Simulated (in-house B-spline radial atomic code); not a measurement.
# Rn⁵⁷⁺: excited configurations in jj coupling

Wanted: excitation energies of Rn⁵⁷⁺ as differences of total energies (ΔSCF).

Program: in-house B-spline radial atomic code version 1. Level of theory: Dirac-Hartree-Fock, average of configuration, Fermi nucleus, basis-set limit. These are calculated values, not measurements, unless marked.

## Step 1: What is computed

| Quantity | Value |
| --- | --- |
| element | radon (Z = 86) |
| charge | +57 |
| electrons | 29 |
| configuration | 1s2 2s2 2p6 3s2 3p6 3d10 4s1 |
| Hamiltonian | Dirac-Coulomb |
| nucleus | Fermi, rms radius 5.691 fm |

Input settings:

```ini
Z = 86
electrons = 29.0
configuration = 1s2 2s2 2p6 3s2 3p6 3d10 4s1
hamiltonian = dirac
method = hf
spin_polarised = False
nucleus = fermi
rms_radius = 5.6915
mass_number = 222
atomic_mass = 222.017576017
speed_of_light = 137.035999084
```

This reference run was done before. Its total energy is -20949.181994 hartree, and its levels are (the highest eight at most):

```tsv
orbital	occupation	energy (eV)	<r> (bohr)
2p1/2	2	-20817.9	0.05096
2p3/2	4	-18048.5	0.06028
3s1/2	2	-7674.89	0.1592
3p1/2	2	-7364.82	0.1499
3p3/2	4	-6701.21	0.1653
3d3/2	4	-6224.31	0.1429
3d5/2	6	-6084.52	0.1476
4s1/2	1	-3782.57	0.3144
```

## Step 2: 1s2 2s2 2p6 3s2 3p6 3d10 5g-1

In configurations, a minus sign after the shell means j = l − 1/2 and a plus sign j = l + 1/2; the count of electrons follows.

Settings: those of step 1 with these lines changed.

```diff
@@ -2,3 +2,3 @@
 electrons = 29.0
-configuration = 1s2 2s2 2p6 3s2 3p6 3d10 4s1
+configuration = 1s2 2s2 2p6 3s2 3p6 3d10 5g-1
 hamiltonian = dirac
```

From the run's result record (rounded, not every field):

```text
status: converged
scf [iteration, energy, orbital gradient]:
  - [1, -20771.5371553, 10.1]
  - [2, -20876.397328, 1.15]
  - [3, -20877.6317325, 0.505]
  - [4, -20877.8727616, 0.222]
  - [5, -20877.9300481, 0.0264]
  - [6, -20877.9308851, 0.000122]
  - [7, -20877.9308851, 2.3e-06]
  - [8, -20877.9308851, 3.66e-08]
energy [hartree]: {"total": -20877.9308851, "kinetic": 25090.9710731, "nuclear": -49099.9413876, "coulomb": 3417.19531884, "exact_exchange": -286.15588951}
breit [hartree]: {"gaunt": 30.5021, "retardation": -3.09634, "frequency_dependence": -0.6931395}
qed [hartree]: {"self_energy": 25.19514, "uehling": -5.708365, "wichmann_kroll": 0.2800095}
recoil [hartree]: 0.03240312
total_with_corrections [hartree]: -20831.4190801
orbitals [hartree, bohr; first row names the columns]:
  - ["name", "occ", "eps", "<r>"]
  - ["1s1/2", 2.0, -3767.9748, 0.01504]
  - ["2s1/2", 2.0, -792.33333, 0.062339]
  - ["2p1/2", 2.0, -766.59021, 0.05095]
  - ["2p3/2", 4.0, -664.75618, 0.060267]
  - ["3s1/2", 2.0, -283.00421, 0.15906]
  - ["3p1/2", 2.0, -271.73359, 0.1498]
  - ["3p3/2", 4.0, -247.28615, 0.16514]
  - ["3d3/2", 4.0, -229.86663, 0.1427]
  - ["3d5/2", 6.0, -224.70611, 0.14738]
  - ["5g7/2", 1.0, -67.746681, 0.46743]
sum_r [bohr^k]: {"-1": 571.0155, "1": 3.698516, "2": 0.7558492}
energy_minus_base [hartree]: 71.2511084
energy_minus_base_with_corrections [hartree]: 71.0208155
```

Wall time 0.74 s (1 thread, shared host).

energy_minus_base is the energy less that of the reference run.

## Step 3: Run with 1s2 2s2 2p6 3s2 3p6 3d10 6g-1

Settings: those of step 2 with these lines changed.

```diff
@@ -2,3 +2,3 @@
 electrons = 29.0
-configuration = 1s2 2s2 2p6 3s2 3p6 3d10 5g-1
+configuration = 1s2 2s2 2p6 3s2 3p6 3d10 6g-1
 hamiltonian = dirac
```

Results of the run:

```text
status: converged
scf [iteration, energy, orbital gradient]:
  - [1, -20750.8358256, 10.1]
  - [2, -20855.7408147, 1.15]
  - [3, -20856.9738515, 0.505]
  - [4, -20857.2146568, 0.222]
  - [5, -20857.2719034, 0.0264]
  - [6, -20857.2727389, 0.000123]
  - [7, -20857.2727389, 2.26e-06]
  - [8, -20857.2727389, 3.76e-08]
energy [hartree]: {"total": -20857.2727389, "kinetic": 25070.1955452, "nuclear": -49038.485468, "coulomb": 3397.1557238, "exact_exchange": -286.138539806}
breit [hartree]: {"gaunt": 30.50154, "retardation": -3.096268, "frequency_dependence": -0.6931528}
qed [hartree]: {"self_energy": 25.19528, "uehling": -5.70837, "wichmann_kroll": 0.2800098}
recoil [hartree]: 0.03235171
total_with_corrections [hartree]: -20810.7613473
orbitals [hartree, bohr; first row names the columns]:
  - ["name", "occ", "eps", "<r>"]
  - ["1s1/2", 2.0, -3768.6896, 0.01504]
  - ["2s1/2", 2.0, -793.0488, 0.062339]
  - ["2p1/2", 2.0, -767.30555, 0.05095]
  - ["2p3/2", 4.0, -665.47163, 0.060268]
  - ["3s1/2", 2.0, -283.71949, 0.15906]
  - ["3p1/2", 2.0, -272.44855, 0.14979]
  - ["3p3/2", 4.0, -248.00088, 0.16514]
  - ["3d3/2", 4.0, -230.58099, 0.14269]
  - ["3d5/2", 6.0, -225.42153, 0.14737]
  - ["6g7/2", 1.0, -47.088464, 0.7489]
sum_r [bohr^k]: {"-1": 570.3009, "1": 3.979886, "2": 1.149414}
energy_minus_base [hartree]: 91.9092546
energy_minus_base_with_corrections [hartree]: 91.6785484
```

Run time: 0.75 s. Hardware: 1 thread, shared host.

## Step 4: Configuration 1s2 2s2 2p6 3s2 3p-2 3p+3 3d10 4s1 5f+1

Settings: those of step 3 with these lines changed.

```diff
@@ -2,3 +2,3 @@
 electrons = 29.0
-configuration = 1s2 2s2 2p6 3s2 3p6 3d10 6g-1
+configuration = 1s2 2s2 2p6 3s2 3p-2 3p+3 3d10 4s1 5f+1
 hamiltonian = dirac
```

Results of the run:

```text
status: converged
scf [iteration, energy, orbital gradient]:
  - [1, -20664.6361735, 10.2]
  - [2, -20771.2465432, 1.27]
  - [3, -20772.5131348, 0.563]
  - [4, -20772.7599812, 0.25]
  - [5, -20772.8184565, 0.0284]
  - [6, -20772.8193289, 0.000142]
  - [7, -20772.8193289, 1.72e-06]
  - [8, -20772.8193289, 3.58e-08]
energy [hartree]: {"total": -20772.8193289, "kinetic": 25004.7899611, "nuclear": -48851.1293667, "coulomb": 3350.14413355, "exact_exchange": -276.624056782}
breit [hartree]: {"gaunt": 30.21648, "retardation": -3.047455, "frequency_dependence": -0.6582029}
qed [hartree]: {"self_energy": 25.28121, "uehling": -5.739343, "wichmann_kroll": 0.2814323}
recoil [hartree]: 0.03237414
total_with_corrections [hartree]: -20726.4528289
orbitals [hartree, bohr; first row names the columns]:
  - ["name", "occ", "eps", "<r>"]
  - ["1s1/2", 2.0, -3771.2462, 0.015039]
  - ["2s1/2", 2.0, -795.0389, 0.062306]
  - ["2p1/2", 2.0, -769.44082, 0.050922]
  - ["2p3/2", 4.0, -667.32896, 0.060286]
  - ["3s1/2", 2.0, -284.45569, 0.15872]
  - ["3p1/2", 2.0, -273.50824, 0.14943]
  - ["3p3/2", 3.0, -249.02744, 0.16467]
  - ["3d3/2", 4.0, -231.73869, 0.14223]
  - ["3d5/2", 6.0, -226.40573, 0.14687]
  - ["4s1/2", 1.0, -140.3421, 0.31261]
  - ["5f7/2", 1.0, -69.79021, 0.51771]
sum_r [bohr^k]: {"-1": 568.1229, "1": 3.888414, "2": 0.8978329}
energy_minus_base [hartree]: 176.362665
energy_minus_base_with_corrections [hartree]: 175.987067
```

Run time: 0.8 s. Hardware: 1 thread, shared host.

## Step 5: Configuration 1s2 2s2 2p6 3s2 3p6 3d10 7p-1

Settings: those of step 4 with these lines changed.

```diff
@@ -2,3 +2,3 @@
 electrons = 29.0
-configuration = 1s2 2s2 2p6 3s2 3p-2 3p+3 3d10 4s1 5f+1
+configuration = 1s2 2s2 2p6 3s2 3p6 3d10 7p-1
 hamiltonian = dirac
```

Results of the run:

```text
status: converged
scf [iteration, energy, orbital gradient]:
  - [1, -20743.1099379, 10.1]
  - [2, -20847.8562983, 1.15]
  - [3, -20849.0983008, 0.505]
  - [4, -20849.3405873, 0.222]
  - [5, -20849.3980843, 0.0265]
  - [6, -20849.3989324, 0.000121]
  - [7, -20849.3989324, 2.25e-06]
  - [8, -20849.3989324, 3.69e-08]
energy [hartree]: {"total": -20849.3989324, "kinetic": 25066.5419911, "nuclear": -49015.4034977, "coulomb": 3385.68277512, "exact_exchange": -286.220200938}
breit [hartree]: {"gaunt": 30.53487, "retardation": -3.100546, "frequency_dependence": -0.6925644}
qed [hartree]: {"self_energy": 25.1977, "uehling": -5.70895, "wichmann_kroll": 0.2800447}
recoil [hartree]: 0.03229329
total_with_corrections [hartree]: -20802.8560802
orbitals [hartree, bohr; first row names the columns]:
  - ["name", "occ", "eps", "<r>"]
  - ["1s1/2", 2.0, -3768.9886, 0.01504]
  - ["2s1/2", 2.0, -793.42804, 0.062342]
  - ["2p1/2", 2.0, -767.68286, 0.050951]
  - ["2p3/2", 4.0, -665.84696, 0.060271]
  - ["3s1/2", 2.0, -284.1642, 0.15907]
  - ["3p1/2", 2.0, -272.89728, 0.14979]
  - ["3p3/2", 4.0, -248.44559, 0.16515]
  - ["3d3/2", 4.0, -231.01665, 0.14271]
  - ["3d5/2", 6.0, -225.86047, 0.14739]
  - ["7p1/2", 1.0, -39.214777, 1.0927]
sum_r [bohr^k]: {"-1": 570.0325, "1": 4.32398, "2": 1.853179}
energy_minus_base [hartree]: 99.7830611
energy_minus_base_with_corrections [hartree]: 99.5838154
```

Run time: 0.72 s. Hardware: 1 thread, shared host.

Radial density 4πr²n(r) and radial functions P(r) = rR(r):

```tsv
r (bohr)	4πr²n	3d5/2	7p1/2
0.00149	27.37	0.0001	0.0249
0.00226	45.94	0.0005	0.0384
0.00341	71.59	0.0015	0.0600
0.00515	101.1	0.0049	0.0952
0.00779	123.7	0.0153	0.1504
0.0118	125.8	0.0462	0.2298
0.0178	112.7	0.1310	0.3202
0.0269	120.8	0.3448	0.3693
0.0407	154.5	0.8082	0.2622
0.0614	142.2	1.5877	-0.0916
0.0929	118.9	2.4456	-0.4720
0.140	134.0	2.6354	-0.2054
0.212	60.64	1.6933	0.5815
0.321	4.870	0.5018	-0.0888
0.485	0.2888	0.0466	-0.5042
0.733	0.7887	0.0007	0.8881
1.11	1.400	0.0000	-1.1832
1.67	0.2084	0.0000	-0.4565
2.53	3.996e-05	0.0000	-0.0063
3.82	6.636e-12	0.0000	0.0000
```

On the record's full grid the radial density has clear maxima near r = 0.0096, 0.050, 0.14, 0.73, 1.1 bohr.

X-ray form factor of the spherical density:

```tsv
sinθ/λ (1/Å)	f (electrons)
0	29.000
0.1	28.867
0.2	28.510
0.3	28.029
0.4	27.530
0.6	26.656
0.8	25.760
1	24.574
1.4	21.711
1.8	18.667
2.5	13.612
4	7.217
6	4.744
```

## Step 6: 1s2 2s2 2p6 3s2 3p6 3d-4 3d+5 4s1 5f-1

Settings: those of step 5 with these lines changed.

```diff
@@ -2,3 +2,3 @@
 electrons = 29.0
-configuration = 1s2 2s2 2p6 3s2 3p6 3d10 7p-1
+configuration = 1s2 2s2 2p6 3s2 3p6 3d-4 3d+5 4s1 5f-1
 hamiltonian = dirac
```

Results of the run:

```text
status: converged
scf [iteration, energy, orbital gradient]:
  - [1, -20691.2861908, 10.2]
  - [2, -20794.4353235, 1.21]
  - [3, -20795.5841299, 0.537]
  - [4, -20795.8098898, 0.24]
  - [5, -20795.8640097, 0.0255]
  - [6, -20795.8647637, 0.000128]
  - [7, -20795.8647637, 2.25e-06]
  - [8, -20795.8647637, 3.9e-08]
energy [hartree]: {"total": -20795.8647637, "kinetic": 25041.2579103, "nuclear": -48901.6201061, "coulomb": 3341.91493476, "exact_exchange": -277.417502678}
breit [hartree]: {"gaunt": 30.42603, "retardation": -3.082557, "frequency_dependence": -0.6893146}
qed [hartree]: {"self_energy": 25.32763, "uehling": -5.73955, "wichmann_kroll": 0.2814726}
recoil [hartree]: 0.03250925
total_with_corrections [hartree]: -20749.3085418
orbitals [hartree, bohr; first row names the columns]:
  - ["name", "occ", "eps", "<r>"]
  - ["1s1/2", 2.0, -3770.9078, 0.01504]
  - ["2s1/2", 2.0, -795.45559, 0.062312]
  - ["2p1/2", 2.0, -769.75514, 0.050941]
  - ["2p3/2", 4.0, -667.7389, 0.06023]
  - ["3s1/2", 2.0, -285.04703, 0.15862]
  - ["3p1/2", 2.0, -273.91239, 0.14933]
  - ["3p3/2", 4.0, -249.05685, 0.16465]
  - ["3d3/2", 4.0, -232.22087, 0.14207]
  - ["3d5/2", 5.0, -226.91774, 0.14673]
  - ["4s1/2", 1.0, -140.42116, 0.31245]
  - ["5f5/2", 1.0, -70.134984, 0.51428]
sum_r [bohr^k]: {"-1": 568.71, "1": 3.900646, "2": 0.8996419}
energy_minus_base [hartree]: 153.31723
energy_minus_base_with_corrections [hartree]: 153.131354
```

Wall time 0.79 s (1 thread, shared host).

## Step 7: Energies above the reference

| net move | configuration | energy above the reference (eV) | with Breit, QED, recoil (eV) | largest <r> (bohr) |
| --- | --- | --- | --- | --- |
| 4s → 5g7/2 | 1s2 2s2 2p6 3s2 3p6 3d10 5g-1 | 1938.84 | 1932.57 | 0.467 |
| 4s → 6g7/2 | 1s2 2s2 2p6 3s2 3p6 3d10 6g-1 | 2500.98 | 2494.70 | 0.749 |
| 4s → 7p1/2 | 1s2 2s2 2p6 3s2 3p6 3d10 7p-1 | 2715.24 | 2709.81 | 1.09 |
| 3d5/2 → 5f5/2 | 1s2 2s2 2p6 3s2 3p6 3d-4 3d+5 4s1 5f-1 | 4171.97 | 4166.92 | 0.514 |
| 3p3/2 → 5f7/2 | 1s2 2s2 2p6 3s2 3p-2 3p+3 3d10 4s1 5f+1 | 4799.07 | 4788.85 | 0.518 |

The lowest of them is 4s → 5g7/2 at 1938.84 eV and the highest 3p3/2 → 5f7/2 at 4799.07 eV. 2 of them lie more than 2 % above the ionisation threshold that Koopmans' theorem gives (3782.57 eV), where such states can decay by emitting an electron. These are averages over configurations, without correlation, not spectroscopic levels.
